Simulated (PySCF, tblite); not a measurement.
# C₃H₁₀BBrN₂: geometry, infrared bands and NMR shifts

Wanted: the infrared bands and NMR shifts of C₃H₁₀BBrN₂ (`C=N[B@@H-](Br)[NH+](C)C`), by calculation.

Programs: tblite 0.8.0 and PySCF 2.14.0, with density-fitted response routines of our own. Each step states its level of theory. These are calculated values for one molecule in the gas phase, unless marked as measured. Atoms are numbered from 0 throughout.

## Step 1: The starting structure

17 atoms, charge 0, multiplicity 1; geometry from: force field or distance geometry start.

Bonds of the start (Å): C0–N1 1.30, N1–B2 1.49, B2–Br3 1.99, B2–N4 1.52, N4–C5 1.46, N4–C6 1.43, C0–H7 1.07, C0–H8 1.09, B2–H9 1.20, N4–H10 1.05, C5–H11 1.10, C5–H12 1.10, C5–H13 1.11, C6–H14 1.12, C6–H15 1.09, C6–H16 1.12.

## Step 2: Relaxing the molecule with GFN2-xTB

Job settings and geometry (Å):

```
{"job": {"kind": "relax", "xc": "GFN2-xTB", "basis": "xTB"}, "charge": 0, "multiplicity": 1}
C      2.876200     0.197700     0.453500
N      1.668800     0.596400     0.196300
B      0.635600    -0.427700    -0.142500
Br     0.613400    -1.806500     1.299100
N     -0.780900     0.132400    -0.216200
C     -1.734400    -0.873300     0.229200
C     -0.979800     1.299600     0.592000
H      3.178600    -0.829300     0.429800
H      3.629300     0.937100     0.710400
H      0.882800    -1.024500    -1.150600
H     -0.997900     0.409500    -1.203300
H     -2.751000    -0.483200     0.086800
H     -1.571400    -1.769600    -0.389000
H     -1.511400    -1.138200     1.285300
H     -0.020400     1.819400     0.841600
H     -1.638500     2.014500     0.101900
H     -1.505900     0.957600     1.515300
```

On the command line:

```
$ OMP_NUM_THREADS=1 python probes_run.py task.json out
```

The driver reads the jobs from task.json and runs them one after another.

The log of the run:

```text
step      E/eV     max force
  0    -617.05676    3.296
  1    -617.28697    3.367
  2    -617.44904    1.149
  3    -617.56026    0.779
  4    -617.65269    0.767
  5    -617.68944    0.371
  6    -617.71741    0.316
  7    -617.74515    0.375
  8    -617.77183    0.400
  9    -617.79307    0.329
 10    -617.81133    0.322
 11    -617.82903    0.321
 12    -617.84665    0.401
 13    -617.86211    0.314
 14    -617.87560    0.291
 15    -617.88913    0.275
 16    -617.90235    0.348
 17    -617.91295    0.284
 18    -617.92031    0.224
 19    -617.92646    0.233
 20    -617.93438    0.298
 21    -617.94500    0.353
 22    -617.95698    0.278
 23    -617.96855    0.294
 24    -617.97965    0.227
 25    -617.98945    0.317
 26    -617.99652    0.234
 27    -618.00183    0.189
 28    -618.00720    0.198
 29    -618.01362    0.329
 30    -618.01863    0.339
 31    -618.02389    0.277
 32    -618.02844    0.184
 33    -618.03649    0.255
 34    -618.04109    0.334
 35    -618.05272    0.336
 36    -618.06017    0.245
 37    -618.06788    0.206
 38    -618.07363    0.219
 39    -618.07864    0.201
 40    -618.08191    0.149
 41    -618.08456    0.116
 42    -618.08716    0.147
 43    -618.08972    0.164
 44    -618.09252    0.135
 45    -618.09546    0.139
 46    -618.09856    0.113
 47    -618.10183    0.141
 48    -618.10521    0.138
 49    -618.10875    0.139
 50    -618.11265    0.161
 51    -618.11687    0.174
 52    -618.12075    0.152
 53    -618.12362    0.115
 54    -618.12533    0.089
 55    -618.12633    0.108
 56    -618.12733    0.074
 57    -618.12880    0.082
 58    -618.13000    0.089
 59    -618.13145    0.080
 60    -618.13225    0.053
 61    -618.13278    0.050
 62    -618.13327    0.054
 63    -618.13373    0.052
 64    -618.13411    0.046
 65    -618.13442    0.050
 66    -618.13471    0.035
 67    -618.13500    0.040
 68    -618.13522    0.031
 69    -618.13536    0.026
 70    -618.13547    0.024
 71    -618.13563    0.038
 72    -618.13583    0.038
 73    -618.13607    0.043
 74    -618.13634    0.041
 75    -618.13669    0.044
 76    -618.13717    0.058
 77    -618.13769    0.055
 78    -618.13807    0.029
 79    -618.13825    0.029
 80    -618.13838    0.028
 81    -618.13853    0.026
 82    -618.13872    0.035
 83    -618.13897    0.039
 84    -618.13922    0.033
 85    -618.13945    0.035
 86    -618.13965    0.031
 87    -618.13983    0.027
 88    -618.13998    0.025
 89    -618.14008    0.022
 90    -618.14016    0.018
 91    -618.14023    0.020
 92    -618.14028    0.019
 93    -618.14032    0.010
 94    -618.14034    0.007
```

Relaxation path: (not every step is listed)

| step | energy from step 0 (eV) | largest force (eV/Å) |
| --- | --- | --- |
| 0 | 0.0000 | 3.2956 |
| 1 | -0.2302 | 3.3667 |
| 2 | -0.3923 | 1.1495 |
| 3 | -0.5035 | 0.7791 |
| 4 | -0.5959 | 0.7669 |
| 5 | -0.6327 | 0.3707 |
| 6 | -0.6606 | 0.3165 |
| 7 | -0.6884 | 0.3750 |
| 8 | -0.7151 | 0.3996 |
| 16 | -0.8456 | 0.3478 |
| 24 | -0.9229 | 0.2268 |
| 32 | -0.9717 | 0.1843 |
| 40 | -1.0251 | 0.1493 |
| 48 | -1.0485 | 0.1380 |
| 56 | -1.0706 | 0.0737 |
| 64 | -1.0773 | 0.0458 |
| 72 | -1.0791 | 0.0383 |
| 80 | -1.0816 | 0.0275 |
| 88 | -1.0832 | 0.0253 |
| 89 | -1.0833 | 0.0220 |
| 90 | -1.0834 | 0.0181 |
| 91 | -1.0835 | 0.0195 |
| 92 | -1.0835 | 0.0188 |
| 93 | -1.0836 | 0.0104 |
| 94 | -1.0836 | 0.0067 |

Close pairs (by a distance rule), those that changed most:

| bond | before (Å) | after (Å) | change (Å) |
| --- | --- | --- | --- |
| B2–N4 | 1.525 | 1.652 | +0.127 |
| C0–N1 | 1.297 | 1.247 | -0.050 |
| N4–C6 | 1.434 | 1.465 | +0.032 |
| C6–H14 | 1.119 | 1.089 | -0.031 |
| N4–H10 | 1.048 | 1.019 | -0.029 |
| C0–H7 | 1.071 | 1.099 | +0.028 |
| C6–H16 | 1.116 | 1.090 | -0.027 |
| N1–B2 | 1.494 | 1.471 | -0.022 |

The final coordinates are the input of the step that follows.

## Step 3: Vibrational analysis with GFN2-xTB

Job settings and geometry (Å):

```
{"job": {"kind": "ir", "xc": "GFN2-xTB", "basis": "xTB"}, "charge": 0, "multiplicity": 1}
C      2.850517     0.404385     0.268087
N      1.707744     0.302544    -0.220221
B      0.691723    -0.737914     0.004258
Br     0.666404    -1.587980     1.822421
N     -0.735165     0.084591    -0.123837
C     -1.916496    -0.777763    -0.107839
C     -0.850303     1.161236     0.863320
H      3.280125    -0.285169     1.007589
H      3.491401     1.228278    -0.036749
H      0.698091    -1.565778    -0.849863
H     -0.642406     0.513716    -1.043472
H     -2.827748    -0.195181    -0.253412
H     -1.837912    -1.527541    -0.892901
H     -1.970290    -1.288483     0.853867
H      0.042661     1.782232     0.812902
H     -1.733767     1.773057     0.674858
H     -0.921578     0.727798     1.860544
```

The log of the run:

```text
mode    cm-1     km/mol
  1      75.2      0.46
  2     111.8      5.42
  3     135.8      6.45
  4     164.6      2.43
  5     215.0      6.95
  6     235.0      1.78
  7     256.5      1.01
  8     309.5      4.03
  9     351.9      8.16
 10     420.6      3.53
 11     430.5      3.73
 12     490.1      6.78
 13     628.5     96.71
 14     683.0     36.07
 15     901.6     28.82
 16     953.4     98.43
 17     996.0      6.42
 18    1003.5     60.32
 19    1011.5     51.05
 20    1049.2     25.86
 21    1065.9     29.92
 22    1075.0    165.79
 23    1156.6     39.76
 24    1169.7     16.05
 25    1213.7      2.62
 26    1242.3     17.98
 27    1338.7     23.28
 28    1407.0      7.26
 29    1423.4     14.83
 30    1462.6      2.32
 31    1466.7      1.27
 32    1471.4      1.27
 33    1476.4     12.04
 34    1484.5     40.74
 35    1777.8     79.17
 36    2469.8    123.31
 37    2830.3    108.61
 38    2969.3     88.34
 39    2996.9     11.66
 40    2999.6     54.24
 41    3024.2      3.73
 42    3030.2      8.51
 43    3039.6      2.42
 44    3042.8      8.55
 45    3315.7      7.80
```

The strongest bands and the atoms that carry them (share of the mass-weighted mode):

| cm⁻¹ | km/mol | atoms |
| --- | --- | --- |
| 628 | 96.7 | B2 52 %, N4 20 % |
| 953 | 98.4 | C6 24 %, N4 18 %, C5 16 %, H9 16 % |
| 1004 | 60.3 | H9 41 %, H16 12 %, H14 10 % |
| 1075 | 165.8 | H9 31 %, H10 28 %, B2 14 % |
| 1778 | 79.2 | C0 49 %, N1 49 % |
| 2470 | 123.3 | H9 93 % |
| 2830 | 108.6 | H7 92 % |
| 2969 | 88.3 | H8 92 % |

## Step 4: Shielding tensors: PBE0/pcSseg-1

Same as in step 3 but for these lines:

```diff
@@ -1,2 +1,2 @@
-{"job": {"kind": "ir", "xc": "GFN2-xTB", "basis": "xTB"}, "charge": 0, "multiplicity": 1}
+{"job": {"kind": "nmr", "xc": "PBE0", "basis": "pcSseg-1"}, "charge": 0, "multiplicity": 1}
 C      2.850517     0.404385     0.268087
```

With the program's defaults for keys left out, this is: GIAO PBE0/pcSseg-1 NMR shielding, non-relativistic, gas phase.

The log of the run:

```text
coarse grid: 63016 points
cycle   1  E = -2827.9327363159  dE = -5.104e-01  |g| = 7.804e-01  |ddm| = 3.560e+00
cycle   2  E = -2827.8928886994  dE =  3.985e-02  |g| = 6.958e-01  |ddm| = 9.571e-01
cycle   3  E = -2827.9622325499  dE = -6.934e-02  |g| = 3.495e-01  |ddm| = 7.432e-01
cycle   4  E = -2827.9878747859  dE = -2.564e-02  |g| = 5.533e-02  |ddm| = 2.553e-01
cycle   5  E = -2827.9883845126  dE = -5.097e-04  |g| = 2.162e-02  |ddm| = 4.577e-02
cycle   6  E = -2827.9884774831  dE = -9.297e-05  |g| = 3.533e-03  |ddm| = 1.553e-02
cycle   7  E = -2827.9884798649  dE = -2.382e-06  |g| = 1.176e-03  |ddm| = 3.829e-03
final grid: 133616 points
cycle   8  E = -2827.9884764134  dE =  1.869e-08  |g| = 1.421e-03  |ddm| = 3.156e-03
cycle   9  E = -2827.9884761349  dE =  2.785e-07  |g| = 1.836e-03  |ddm| = 2.908e-03
cycle  10  E = -2827.9884769101  dE = -7.752e-07  |g| = 1.774e-04  |ddm| = 1.524e-03
cycle  11  E = -2827.9884769166  dE = -6.566e-09  |g| = 3.154e-05  |ddm| = 1.497e-04
cycle  12  E = -2827.9884769168  dE = -1.628e-10  |g| = 1.199e-05  |ddm| = 2.793e-05
converged SCF energy = -2827.9884769168

GIAO shielding tensors (ppm)
atom      isotropic    diamagn.    paramagn.     s11        s22        s33       span
  0 C       25.286     252.149    -226.863    -68.837     15.347    129.348    198.185
  1 N     -162.140     331.180    -493.319   -533.192   -211.269    258.042    791.234
  2 B      100.801     188.596     -87.795     84.198    102.742    115.463     31.266
  3 Br    2800.966    3126.841    -325.874   2637.368   2755.083   3010.448    373.079
  4 N      201.600     321.681    -120.081    178.183    203.236    223.382     45.199
  5 C      147.925     245.571     -97.646    122.929    135.511    185.335     62.406
  6 C      151.844     247.792     -95.949    131.188    138.947    185.396     54.208
  7 H       23.385      29.995      -6.610     21.117     21.585     27.453      6.336
  8 H       23.689      29.061      -5.371     21.757     23.326     25.985      4.228
  9 H       27.393      31.128      -3.735     23.259     27.083     31.836      8.577
 10 H       28.360      34.281      -5.921     21.732     23.981     39.367     17.635
 11 H       29.506      28.570       0.936     24.845     27.097     36.577     11.731
 12 H       28.914      29.047      -0.132     24.522     26.042     36.180     11.658
 13 H       28.214      29.330      -1.117     22.237     30.564     31.839      9.602
 14 H       28.906      30.543      -1.637     23.086     28.309     35.321     12.235
 15 H       29.894      29.653       0.240     25.176     27.422     37.084     11.908
 16 H       28.591      30.465      -1.874     22.318     31.028     32.429     10.111
```

Wall time 63 s (1 thread of Arm Neoverse N1, shared host); peak memory 0.99 GiB.

The references, computed at this level on geometries of the same kind, shield at (ppm): 1H TMS 31.72, 13C TMS 186.9, 15N NH3 267.7, 11B BF3·OEt2 100.1, 79Br HBr 2622. Their shielding less the atom's gives the shift. The references are single molecules in the gas phase, so shifts against H2O, NH3, PH3, H3PO4 or CFCl3 are not on the usual liquid scales and can be off by tens of ppm. Atoms listed in one row are averaged.

| atoms | environment | σ (ppm) | δ (ppm) | δ scaled to CDCl3 |
| --- | --- | --- | --- | --- |
| C0 | C=N carbon | 25.3 | 161.6 | 155.8 |
| C5 | methyl carbon bonded to N | 147.9 | 39.0 | 36.1 |
| C6 | methyl carbon bonded to N | 151.8 | 35.1 | 32.3 |
| H7 | hydrogen on a C=N carbon | 23.39 | 8.33 | 7.96 |
| H8 | hydrogen on a C=N carbon | 23.69 | 8.03 | 7.67 |
| H9 | hydrogen on a boron bonded to Br, 2 N | 27.39 | 4.32 | – |
| H10 | hydrogen on a donor nitrogen of a Lewis adduct | 28.36 | 3.36 | – |
| H11, H12, H13 | hydrogen on a methyl carbon bonded to N | 28.88 | 2.84 | 2.78 |
| H14, H15, H16 | hydrogen on a methyl carbon bonded to N | 29.13 | 2.59 | 2.54 |
| N1 | imine nitrogen | -162.1 | 429.9 | – |
| N4 | donor nitrogen of a Lewis adduct | 201.6 | 66.1 | – |
| B2 | boron bonded to Br, 2 N, H | 100.8 | -0.7 | – |
| Br3 | bromine bonded to B | 2801 | -179 | – |

The scaled column applies a straight-line fit of computed shieldings to shifts measured in CDCl3, with any fitted terms for Cl, Br or S neighbours (root-mean-square error 0.16 ppm for H, 1.9 ppm for C).

Charges from the same density, by scheme (e):

| atoms | Mulliken | IAO | Hirshfeld | ESP fit |
| --- | --- | --- | --- | --- |
| C0 | 0.02 | -0.10 | 0.00 | 0.30 |
| N1 | -0.49 | -0.35 | -0.22 | -0.60 |
| B2 | 0.36 | -0.03 | 0.05 | 0.13 |
| Br3 | -0.41 | -0.24 | -0.16 | -0.28 |
| N4 | -0.51 | -0.15 | 0.00 | -0.15 |
| C5 | -0.11 | -0.32 | -0.05 | -0.27 |
| C6 | -0.12 | -0.32 | -0.06 | -0.35 |

Mayer bond orders: C0–N1 1.99, N1–B2 0.98, B2–Br3 0.82, B2–N4 0.60, N4–C5 0.93, N4–C6 0.92.

## Step 5: What came out

| quantity | value |
| --- | --- |
| strongest single infrared mode (GFN2-xTB) | 1075 cm⁻¹, 166 km/mol |
| zero-point energy (GFN2-xTB) | 86.3 kcal/mol |
| 13C shifts against TMS (PBE0/pcSseg-1) | 161.6, 39.0, 35.1 ppm |
| 1H shifts against TMS (PBE0/pcSseg-1, means over atoms taken as alike) | 8.33, 8.03, 4.32, 3.36, 2.84, 2.59 ppm |
| 15N shifts against NH3 (PBE0/pcSseg-1) | 429.9, 66.1 ppm |
| 11B shifts against BF3·OEt2 (PBE0/pcSseg-1) | -0.7 ppm |
| 79Br shifts against HBr (PBE0/pcSseg-1) | -179 ppm |

What this shows: The optimisation took 94 steps and gained 1.084 eV; among the close pairs (by a distance rule), B2–N4 changed most, from 1.525 to 1.652 Å. No mode is imaginary among the 45: a minimum at this level. The strongest single mode, at 1075 cm⁻¹, is carried by H9, H10, B2. GFN2-xTB is a fitted tight-binding method: band positions and strengths are rough. Its intensities can rank the bands wrongly. At PBE0/pcSseg-1: The largest span, 791 ppm, is at N1, where the paramagnetic term is -493 ppm. Spin-orbit coupling is left out, which matters for shieldings and couplings at and beside the heavy atoms.
